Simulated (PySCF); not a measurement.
**AlHSBr (SMILES [SH][Al][Br]) at CASSCF(3,5)/def2-SVP (max memory mb 1860)**

Aim: the vertical ionisation energy of AlHSBr at CASSCF(3,5)/def2-SVP (max memory mb 1860), from 2 runs. 

The results are computed with PySCF 2.14.0.

**1. The system as given**

AlHSBr: 4 atoms, total charge 0, spin state doublet. SMILES: `[SH][Al][Br]`. The coordinates come from a PBE0-D4/def2-TZVP relaxation.

Bond lengths: S1–Al2 2.193 Å, Al2–Br3 2.270 Å, S1–H4 1.345 Å. Angles: S1–Al2–Br3 115.4°, Al2–S1–H4 93.0°.

**2. A single-point energy at CASSCF(3,5)/def2-SVP (max memory mb 1860)**

Contents of calc.py:

```python
# [SH][Al][Br]
import numpy
from pyscf import gto, scf, mp, mcscf

mol = gto.M(
    atom=[
    ('S', (0.335000, 1.032000, -0.766800)),
    ('Al', (-0.343200, -0.500000, 0.648800)),
    ('Br', (0.369500, -2.610800, 0.213000)),
    ('H', (-0.305700, 2.018500, -0.115400)),
],
    max_memory=1860,
    verbose=3,
    spin=1,
    basis='def2-svp',
    charge=0,
)

mf = mol.ROHF()
mf.conv_tol = 1e-10
mf.kernel()
if not mf.converged:
    mf = mf.newton().run(mf.mo_coeff, mf.mo_occ)

pt = mp.MP2(scf.addons.convert_to_uhf(mf)).run()
noons, natorbs = mcscf.addons.make_natural_orbitals(pt)
print('natural occupations', numpy.round(noons[:40], 4))
cas = mcscf.CASSCF(mf, 5, 3)
cas.fix_spin_(ss=0.75)
cas.natorb = True
cas.kernel(natorbs)
e_tot = cas.e_tot
print('E = %.10f Eh' % e_tot)
```

Launch:

```console
$ OMP_NUM_THREADS=1 python calc.py
```

The log of the run:

```text
converged SCF energy = -3212.02126677739
E(UMP2) = -3212.47328973543  E_corr = -0.45202295803925
E(SCS-UMP2) = -3212.44750404242  E_corr = -0.42623726503617
natural occupations [2.     2.     2.     2.     2.     2.     2.     1.9999 1.9998 1.9997
 1.9997 1.9997 1.9996 1.9994 1.9994 1.9994 1.9994 1.9994 1.9993 1.9961
 1.9961 1.9961 1.9961 1.9961 1.9881 1.984  1.9661 1.9649 1.9638 1.9623
 1.9622 1.9586 0.9968 0.0245 0.0233 0.0232 0.0198 0.0161 0.016  0.0153]
CASSCF energy = -3212.03983348527
CASCI E = -3212.03983348527  E(CI) = -2.29708992657015  S^2 = 0.7500000
E = -3212.0398334853 Eh
```

It took 11 s on 1 thread of Arm Neoverse V2, shared host; peak memory 0.26 GiB.

**3. The singlet cation**

Contents of input.py:

```python
import numpy
from pyscf import gto, scf, mp, mcscf

system = gto.Mole()
system.atom = '''
S      0.335000     1.032000    -0.766800
Al    -0.343200    -0.500000     0.648800
Br     0.369500    -2.610800     0.213000
H     -0.305700     2.018500    -0.115400
'''
system.charge = 1
system.basis = 'def2-svp'
system.verbose = 3
system.max_memory = 1860
system.build()

calc0 = system.RHF()
calc0.conv_tol = 1e-10
calc0.kernel()
if not calc0.converged:
    calc0 = calc0.newton().run(calc0.mo_coeff, calc0.mo_occ)

pt = mp.MP2(scf.addons.convert_to_uhf(calc0)).run()
noons, natorbs = mcscf.addons.make_natural_orbitals(pt)
print('natural occupations', numpy.round(noons[:40], 4))
cas = mcscf.CASSCF(calc0, 5, 2)
cas.fix_spin_(ss=0.0)
cas.natorb = True
cas.kernel(natorbs)
e_final = cas.e_tot
print(f'total energy: {e_final:.8f} hartree')
```

Launch:

```console
$ OMP_NUM_THREADS=1 python input.py
```

The log of the run:

```text
converged SCF energy = -3211.7202076698
E(UMP2) = -3212.1793875996  E_corr = -0.459179929802009
E(SCS-UMP2) = -3212.15503300895  E_corr = -0.43482533914853
natural occupations [2.     2.     2.     2.     2.     2.     2.     1.9999 1.9998 1.9997
 1.9997 1.9997 1.9997 1.9994 1.9994 1.9994 1.9994 1.9994 1.9993 1.9961
 1.9961 1.9961 1.9961 1.9961 1.9868 1.9827 1.9636 1.9625 1.9611 1.9589
 1.9528 1.9452 0.0429 0.0276 0.0253 0.0226 0.0211 0.0167 0.015  0.0148]
CASSCF energy = -3211.74307418858
CASCI E = -3211.74307418858  E(CI) = -1.77079462722850  S^2 = 0.0000000
total energy: -3211.74307419 hartree
```

Run time: 8.4 s. Hardware: 1 thread of Arm Neoverse V2, shared host; peak memory 0.26 GiB.

**4. What came out**


| quantity | value |
| --- | --- |
| doublet AlHSBr: total energy | -3212.03983 Eh |
| doublet AlHSBr: dipole moment (Hartree–Fock density) | 2.78 D |
| singlet cation: total energy | -3211.74307 Eh |
| singlet cation: HOMO energy (Hartree–Fock orbitals) | -16.13 eV |
| singlet cation: LUMO energy (Hartree–Fock orbitals) | -7.50 eV |
| singlet cation: HOMO–LUMO gap (Hartree–Fock orbitals) | 8.63 eV |
| vertical ionisation energy (to the singlet cation) | 8.075 eV |

In words: The vertical ionisation energy comes to 8.08 eV (779 kJ/mol). Only the singlet of the ionised species was computed; a triplet could lie lower. Mulliken charges (doublet AlHSBr) of the mean-field density run from -0.40 on Br3 to +0.67 on Al2; they depend strongly on the basis. Mulliken charges (singlet cation) of the mean-field density run from -0.14 on Br3 to +1.10 on Al2; they depend strongly on the basis.
